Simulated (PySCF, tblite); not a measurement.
# CH₆BO₂P: protonation, NMR shifts, part 3 of 4

tblite 0.8.0 and PySCF 2.14.0. Atoms count from 0.

### 15 Vibrational analysis with GFN2-xTB

What the job is given:

```
{"job": {"kind": "ir", "xc": "GFN2-xTB", "basis": "xTB"}, "charge": 1, "multiplicity": 1}
C      1.777338     0.007673    -0.614797
O      0.377791     0.265948    -0.608255
B     -0.606507     0.058685     0.184855
O     -0.330419    -0.663059     1.522279
P     -2.369392     0.754746     0.008268
H      2.144443     0.249535    -1.611400
H      2.275559     0.648008     0.115094
H      1.976867    -1.043045    -0.400545
H      0.578722    -0.691105     1.868389
H     -3.039984    -0.438850     0.231612
H     -2.441878     0.700401    -1.368604
H     -0.998599    -0.573895     2.222211
```

What it wrote:

```text
mode    cm-1     km/mol
  1      55.1      0.85
  2     136.5      0.76
  3     143.4     13.79
  4     162.2      8.96
  5     185.1     11.84
  6     232.5     48.51
  7     325.9     18.13
  8     361.5    229.08
  9     427.2    188.15
 10     517.9     95.65
 11     620.4     80.03
 12     735.5     46.47
 13     740.0     82.29
 14     781.6     40.97
 15     961.2      3.26
 16    1088.5     25.22
 17    1098.6      3.04
 18    1122.1      1.66
 19    1370.3     82.87
 20    1377.8    165.74
 21    1433.6      1.59
 22    1455.0     24.07
 23    1493.2    454.57
 24    2327.2     50.28
 25    2430.9     41.01
 26    2985.3      6.32
 27    2993.4      6.50
 28    3026.5      1.23
 29    3356.5     93.89
 30    3391.1    111.55
ZPE 223.319  H(298)-E 248.142  G(298)-E 138.872 kJ/mol  S 366.49 J/(mol K)
```

The strongest bands and the atoms that carry them (share of the mass-weighted mode):

| cm⁻¹ | km/mol | atoms |
| --- | --- | --- |
| 362 | 229.1 | H11 30 %, B2 26 %, H8 15 %, O1 10 % |
| 427 | 188.2 | O3 29 %, B2 29 %, O1 16 % |
| 518 | 95.7 | H8 29 %, O3 27 %, O1 17 %, B2 11 % |
| 1370 | 82.9 | H11 25 %, H8 21 %, H6 14 %, H7 13 % |
| 1378 | 165.7 | H8 22 %, H11 21 %, H7 19 %, H6 19 % |
| 1493 | 454.6 | B2 48 %, O1 42 % |
| 3356 | 93.9 | H8 93 % |
| 3391 | 111.5 | H11 94 % |

### 16 Geometry optimisation at PBE0-D3(BJ)/def2-SVP

This step treats CH7BO2P+, `COB([OH2+])P`.

The job, as its differences from that of step 15:

```diff
@@ -1,2 +1,2 @@
-{"job": {"kind": "ir", "xc": "GFN2-xTB", "basis": "xTB"}, "charge": 1, "multiplicity": 1}
+{"job": {"xc": "PBE0", "basis": "def2-SVP", "d3": "d3bj", "grid": 1, "kind": "geom"}, "charge": 1, "multiplicity": 1}
 C      1.777338     0.007673    -0.614797
```

What it wrote:

```text
step   0  E = -558.11141901  max force = 0.022019
step   1  E = -558.11436293  max force = 0.008729
step   2  E = -558.11461889  max force = 0.002136
step   3  E = -558.11470920  max force = 0.001467
step   4  E = -558.11474931  max force = 0.000700
step   5  E = -558.11477269  max force = 0.000659
step   6  E = -558.11478149  max force = 0.000904
step   7  E = -558.11466677  max force = 0.001695
step   8  E = -558.11475443  max force = 0.001172
step   9  E = -558.11478294  max force = 0.000806
step  10  E = -558.11480618  max force = 0.000514
step  11  E = -558.11480822  max force = 0.000249
optimisation converged
```

Wall time 69 s (1 thread of Intel Xeon Platinum 8259CL at 2.50GHz, shared host); peak memory 0.7 GiB.

Step by step: (the energy doesn't fall at every step)

| step | energy from step 0 (eV) | largest force component (eV/Å) |
| --- | --- | --- |
| 0 | 0.0000 | 1.1323 |
| 1 | -0.0801 | 0.4489 |
| 2 | -0.0871 | 0.1098 |
| 3 | -0.0895 | 0.0754 |
| 4 | -0.0906 | 0.0360 |
| 5 | -0.0913 | 0.0339 |
| 6 | -0.0915 | 0.0465 |
| 7 | -0.0884 | 0.0872 |
| 8 | -0.0908 | 0.0603 |
| 9 | -0.0915 | 0.0414 |
| 10 | -0.0922 | 0.0264 |
| 11 | -0.0922 | 0.0128 |

Close pairs (by a distance rule), those that changed most:

| bond | before (Å) | after (Å) | change (Å) |
| --- | --- | --- | --- |
| P4–H10 | 1.380 | 1.421 | +0.042 |
| P4–H9 | 1.387 | 1.427 | +0.040 |
| O1–B2 | 1.281 | 1.303 | +0.022 |
| B2–O3 | 1.545 | 1.526 | -0.019 |
| C0–H7 | 1.091 | 1.102 | +0.011 |
| C0–H6 | 1.091 | 1.100 | +0.008 |
| C0–H5 | 1.089 | 1.096 | +0.007 |
| B2–P4 | 1.904 | 1.906 | +0.003 |

The end geometry stands in the next job.

| at the end point | value |
| --- | --- |
| point group (found at 0.08 Å tolerance) | C1 |
| rotational constants (GHz, main isotopes) | 6.970, 2.173, 1.694 |

### 17 Single point (CH7BO2P+, COB([OH2+])P): wB97X-D3(BJ)/def2-TZVP

Geometry: PBE0-D3(BJ)/def2-SVP.

What the job is given:

```
{"job": {"kind": "sp", "xc": "wB97X", "basis": "def2-TZVP", "d3": "d3bj", "grid": 2}, "charge": 1, "multiplicity": 1}
C      1.821856    -0.005906    -0.441376
O      0.463578     0.393831    -0.557019
B     -0.614192     0.177816     0.142665
O     -0.423285    -0.702287     1.374063
P     -2.330510     0.981752    -0.063638
H      2.288905     0.119714    -1.425230
H      2.338197     0.642071     0.281800
H      1.907333    -1.065516    -0.150498
H      0.443368    -1.006263     1.699316
H     -3.080035    -0.205818     0.188825
H     -2.312906     0.863670    -1.480007
H     -1.151208    -0.912507     1.984490
```

What it wrote:

```text
coarse grid: 10312 points
cycle   1  E = -558.8365328927  dE =  9.108e-01  |g| = 6.653e-01  |ddm| = 2.333e+00
cycle   2  E = -558.8657757614  dE = -2.924e-02  |g| = 6.598e-01  |ddm| = 7.820e-01
cycle   3  E = -558.9359020332  dE = -7.013e-02  |g| = 8.745e-02  |ddm| = 3.074e-01
cycle   4  E = -558.9373605794  dE = -1.459e-03  |g| = 3.142e-02  |ddm| = 6.905e-02
cycle   5  E = -558.9375719056  dE = -2.113e-04  |g| = 1.044e-02  |ddm| = 2.860e-02
cycle   6  E = -558.9375944049  dE = -2.250e-05  |g| = 2.509e-03  |ddm| = 7.992e-03
cycle   7  E = -558.9375970147  dE = -2.610e-06  |g| = 8.112e-04  |ddm| = 3.510e-03
final grid: 94368 points
cycle   8  E = -558.9365399864  dE = -6.280e-05  |g| = 5.782e-03  |ddm| = 4.303e-02
cycle   9  E = -558.9365401338  dE = -1.474e-07  |g| = 5.932e-03  |ddm| = 5.624e-03
cycle  10  E = -558.9365454227  dE = -5.289e-06  |g| = 5.108e-04  |ddm| = 2.463e-03
cycle  11  E = -558.9365454746  dE = -5.188e-08  |g| = 2.552e-04  |ddm| = 5.371e-04
cycle  12  E = -558.9365454875  dE = -1.291e-08  |g| = 5.740e-05  |ddm| = 1.592e-04
cycle  13  E = -558.9365454883  dE = -8.599e-10  |g| = 2.487e-05  |ddm| = 5.302e-05
converged SCF energy = -558.9365454883
```

Run time: 26 s. Hardware: 1 thread of Intel Xeon Platinum 8259CL at 2.50GHz, shared host; peak memory 0.72 GiB.

### 18 Protonation: wB97X-D3(BJ)/def2-TZVP

This step combines the energies above: geometries from PBE0-D3(BJ)/def2-SVP, zero-point and thermal terms from PBE0-D3(BJ)/def2-SVP.

What the job is given:

```
{"job": {"kind": "pa", "geom": {"xc": "PBE0", "basis": "def2-SVP", "d3": "d3bj", "grid": 1}, "hess": 1, "level": {"xc": "wB97X", "basis": "def2-TZVP", "d3": "d3bj"}}, "charge": 0, "multiplicity": 1}
C      1.680107    -0.040987    -0.509668
O      0.334619     0.300697    -0.705186
B     -0.590835     0.211289     0.290181
O     -0.308322    -0.231988     1.544578
P     -2.367222     0.884828    -0.077051
H      2.229926     0.166666    -1.438039
H      2.146993     0.553179     0.297245
H      1.804417    -1.114250    -0.277200
H      0.612681    -0.479391     1.679839
H     -3.073344    -0.185451     0.544207
H     -2.453498     0.357774    -1.397510
```

Output (the driver's rows laid out field by field):

```text
protonation site by site, wB97X-D3(BJ)/def2-TZVP // PBE0-D3(BJ)/def2-SVP

row 1
  formula                 CH7BO2P
  charge                  1
  multiplicity            1
  smiles                  COB(O)[PH3+]
  kept                    yes
  pieces                  1
  point_group             C1
  atom                    4
  element                 P
  electronic              911.69
  enthalpy                889.6
  free_energy             861.62
  share_gas               1.0

row 2
  formula                 CH7BO2P
  charge                  1
  multiplicity            1
  smiles                  C[OH+]B(O)P
  kept                    yes
  pieces                  1
  point_group             C1
  atom                    1
  element                 O
  electronic              794.49
  enthalpy                769.38
  free_energy             740.76
  share_gas               6.703e-22

row 3
  formula                 CH7BO2P
  charge                  1
  multiplicity            1
  smiles                  COB([OH2+])P
  kept                    yes
  pieces                  1
  point_group             C1
  atom                    3
  element                 O
  electronic              772.97
  enthalpy                748.94
  free_energy             723.81
  share_gas               7.19e-25
```

It took 20 min on 1 thread of Intel Xeon Platinum 8259CL at 2.50GHz, shared host; peak memory 0.72 GiB.

Energy given off on adding a proton (kJ/mol, gas phase, 298 K for the thermal columns):

| site | product | electronic | enthalpy | free energy |
| --- | --- | --- | --- | --- |
| P4 | COB(O)[PH3+] | 911.7 | 889.6 | 861.6 |
| O1 | C[OH+]B(O)P | 794.5 | 769.4 | 740.8 |
| O3 | COB([OH2+])P | 773.0 | 748.9 | 723.8 |

### 19 NMR shifts: GIAO PBE0/pcSseg-1

The job, as its differences from that of step 18:

```diff
@@ -1,2 +1,2 @@
-{"job": {"kind": "pa", "geom": {"xc": "PBE0", "basis": "def2-SVP", "d3": "d3bj", "grid": 1}, "hess": 1, "level": {"xc": "wB97X", "basis": "def2-TZVP", "d3": "d3bj"}}, "charge": 0, "multiplicity": 1}
+{"job": {"kind": "nmr", "xc": "PBE0", "basis": "pcSseg-1", "pop": false}, "charge": 0, "multiplicity": 1}
 C      1.680107    -0.040987    -0.509668
```

With the program's defaults for keys left out, this is: GIAO PBE0/pcSseg-1 NMR shielding, non-relativistic, gas phase.

What it wrote:

```text
coarse grid: 9688 points
cycle   1  E = -557.8861812285  dE =  5.065e-01  |g| = 7.839e-01  |ddm| = 2.764e+00
cycle   2  E = -557.7796813185  dE =  1.065e-01  |g| = 1.110e+00  |ddm| = 1.247e+00
cycle   3  E = -557.9958543598  dE = -2.162e-01  |g| = 5.865e-02  |ddm| = 7.633e-01
cycle   4  E = -557.9965421784  dE = -6.878e-04  |g| = 1.809e-02  |ddm| = 6.719e-02
cycle   5  E = -557.9966171938  dE = -7.502e-05  |g| = 5.911e-03  |ddm| = 2.441e-02
cycle   6  E = -557.9966221498  dE = -4.956e-06  |g| = 2.817e-03  |ddm| = 5.056e-03
final grid: 88992 points
cycle   7  E = -558.0449296249  dE = -2.093e-05  |g| = 1.111e-02  |ddm| = 2.133e-02
cycle   8  E = -558.0449062976  dE =  2.333e-05  |g| = 1.625e-02  |ddm| = 1.493e-02
cycle   9  E = -558.0449512049  dE = -4.491e-05  |g| = 1.410e-03  |ddm| = 9.024e-03
cycle  10  E = -558.0449516342  dE = -4.293e-07  |g| = 1.963e-04  |ddm| = 1.215e-03
cycle  11  E = -558.0449516391  dE = -4.931e-09  |g| = 1.079e-04  |ddm| = 1.895e-04
cycle  12  E = -558.0449516412  dE = -2.085e-09  |g| = 1.730e-05  |ddm| = 8.974e-05
cycle  13  E = -558.0449516412  dE = -6.162e-11  |g| = 3.548e-06  |ddm| = 1.483e-05
converged SCF energy = -558.0449516412

GIAO shielding tensors (ppm)
atom      isotropic    diamagn.    paramagn.     s11        s22        s33       span
  0 C      136.557     245.224    -108.667    108.283    117.988    183.400     75.117
  1 O      227.061     395.484    -168.423    103.810    245.764    331.610    227.801
  2 B       66.241     199.354    -133.113     44.895     65.249     88.579     43.683
  3 O      205.157     388.996    -183.839    100.017    214.311    301.143    201.126
  4 P      575.813     966.608    -390.795    508.316    608.469    610.654    102.338
  5 H       27.426      28.056      -0.631     23.319     25.599     33.359     10.040
  6 H       27.906      29.703      -1.798     24.065     25.619     34.033      9.968
  7 H       27.859      29.992      -2.133     24.044     25.503     34.031      9.987
  8 H       27.253      32.931      -5.677     20.894     24.355     36.512     15.618
  9 H       29.364      29.064       0.300     24.541     27.120     36.430     11.889
 10 H       29.487      29.639      -0.152     24.477     27.597     36.388     11.911
```

It took 20 s on 1 thread of Intel Xeon Platinum 8259CL at 2.50GHz, shared host; peak memory 0.72 GiB.

The references, computed at this level on geometries of the same kind, shield at (ppm): $^{1}$H TMS 31.27, $^{13}$C TMS 184.4, $^{17}$O H2O 334.6, $^{31}$P H3PO4 310.1, $^{11}$B BF3·OEt2 100.7. Their shielding less the atom's gives the shift. The references are single molecules in the gas phase, so shifts against H2O, NH3, PH3, H3PO4 or CFCl3 are not on the usual liquid scales and can be off by tens of ppm. Atoms listed in one row are averaged.

| atoms | environment | σ (ppm) | δ (ppm) | δ scaled to CDCl3 |
| --- | --- | --- | --- | --- |
| C0 | methyl carbon bonded to O | 136.6 | 47.9 | 46.0 |
| H8 | hydrogen on an oxygen bonded to B | 27.25 | 4.01 | – |
| H5, H6, H7 | hydrogen on a methyl carbon bonded to O | 27.73 | 3.54 | 3.57 |
| H9, H10 | hydrogen on a phosphorus bonded to B | 29.43 | 1.84 | – |
| O3 | oxygen bonded to B, H | 205.2 | 129.4 | – |
| O1 | oxygen bonded to C, B | 227.1 | 107.5 | – |
| B2 | boron bonded to 2 O, P | 66.2 | 34.5 | – |
| P4 | phosphorus bonded to B, 2 H | 575.8 | -265.7 | – |

The scaled column applies a straight-line fit of computed shieldings to shifts measured in CDCl3 (root-mean-square error 0.21 ppm for H, 2.0 ppm for C).

### 20 NMR shifts (CH7BO2P+, COB(O)[PH3+]): GIAO PBE0/pcSseg-1

What the job is given:

```
{"job": {"kind": "nmr", "xc": "PBE0", "basis": "pcSseg-1", "pop": false}, "charge": 1, "multiplicity": 1}
C      1.793753    -0.034657    -0.539295
O      0.397025     0.256097    -0.610313
B     -0.473302     0.141530     0.375370
O     -0.424233    -0.249721     1.645790
P     -2.299538     0.714849    -0.163986
H      2.181357    -0.032193    -1.564259
H      2.309400     0.742190     0.043523
H      1.965744    -1.024806    -0.091568
H      0.423926    -0.522231     2.020872
H     -3.331505    -0.005081     0.472595
H     -2.533141     0.604243    -1.549543
H     -2.554459     2.067599     0.148155
```

Level: GIAO PBE0/pcSseg-1 NMR shielding, non-relativistic, gas phase.

What it wrote:

```text
coarse grid: 10312 points
cycle   1  E = -558.2279853283  dE =  7.924e-01  |g| = 7.688e-01  |ddm| = 2.861e+00
cycle   2  E = -558.1211170593  dE =  1.069e-01  |g| = 1.103e+00  |ddm| = 1.124e+00
cycle   3  E = -558.3360339302  dE = -2.149e-01  |g| = 6.138e-02  |ddm| = 6.862e-01
cycle   4  E = -558.3366581694  dE = -6.242e-04  |g| = 2.353e-02  |ddm| = 5.849e-02
cycle   5  E = -558.3367367366  dE = -7.857e-05  |g| = 1.285e-02  |ddm| = 2.159e-02
cycle   6  E = -558.3367650464  dE = -2.831e-05  |g| = 2.266e-03  |ddm| = 7.962e-03
cycle   7  E = -558.3367660597  dE = -1.013e-06  |g| = 3.635e-04  |ddm| = 2.023e-03
final grid: 94368 points
cycle   8  E = -558.3868791294  dE = -2.702e-05  |g| = 1.021e-02  |ddm| = 2.052e-02
cycle   9  E = -558.3868635748  dE =  1.555e-05  |g| = 1.422e-02  |ddm| = 1.211e-02
cycle  10  E = -558.3868977707  dE = -3.420e-05  |g| = 1.156e-03  |ddm| = 7.119e-03
cycle  11  E = -558.3868980588  dE = -2.881e-07  |g| = 2.570e-04  |ddm| = 9.748e-04
cycle  12  E = -558.3868980680  dE = -9.198e-09  |g| = 1.276e-04  |ddm| = 2.145e-04
cycle  13  E = -558.3868980708  dE = -2.780e-09  |g| = 2.145e-05  |ddm| = 8.238e-05
cycle  14  E = -558.3868980709  dE = -9.072e-11  |g| = 6.729e-06  |ddm| = 1.845e-05
converged SCF energy = -558.3868980709

GIAO shielding tensors (ppm)
atom      isotropic    diamagn.    paramagn.     s11        s22        s33       span
  0 C      127.476     245.227    -117.751     94.500    103.409    184.520     90.020
  1 O      192.030     397.277    -205.248     62.738    192.336    321.014    258.277
  2 B       80.901     199.255    -118.355     45.117     79.429    118.157     73.040
  3 O      195.032     388.437    -193.406     83.100    211.919    290.076    206.976
  4 P      475.269     967.924    -492.655    443.217    488.367    494.222     51.005
  5 H       26.747      27.319      -0.572     22.922     24.811     32.507      9.584
  6 H       27.113      28.286      -1.174     23.346     24.848     33.144      9.798
  7 H       27.154      29.203      -2.049     23.431     25.134     32.897      9.466
  8 H       25.504      30.793      -5.288     19.188     21.419     35.907     16.719
  9 H       26.099      26.318      -0.219     21.934     23.148     33.216     11.281
 10 H       26.224      27.345      -1.121     21.975     23.572     33.125     11.150
 11 H       25.928      26.361      -0.433     22.298     22.773     32.712     10.414
```

Run time: 13 s. Hardware: 1 thread of Intel Xeon Platinum 8259CL at 2.50GHz, shared host; peak memory 0.72 GiB.

Shifts follow as δ = σ(reference) − σ, with reference shieldings (ppm) from runs at the same level and on the same kind of geometry: $^{1}$H TMS 31.27, $^{13}$C TMS 184.4, $^{17}$O H2O 334.6, $^{31}$P H3PO4 310.1, $^{11}$B BF3·OEt2 100.7. The references are single molecules in the gas phase, so shifts against H2O, NH3, PH3, H3PO4 or CFCl3 are not on the usual liquid scales and can be off by tens of ppm. Atoms listed in one row are averaged.

| atoms | environment | σ (ppm) | δ (ppm) |
| --- | --- | --- | --- |
| C0 | methyl carbon bonded to O | 127.5 | 56.9 |
| H8 | hydrogen on an oxygen bonded to B | 25.50 | 5.76 |
| H9, H10, H11 | hydrogen on a phosphorus bonded to B | 26.08 | 5.18 |
| H5, H6, H7 | hydrogen on a methyl carbon bonded to O | 27.00 | 4.26 |
| O1 | oxygen bonded to C, B | 192.0 | 142.5 |
| O3 | oxygen bonded to B, H | 195.0 | 139.5 |
| B2 | boron bonded to 2 O, P | 80.9 | 19.8 |
| P4 | phosphorus bonded to B, 3 H | 475.3 | -165.1 |

[end of part 3 of 4]
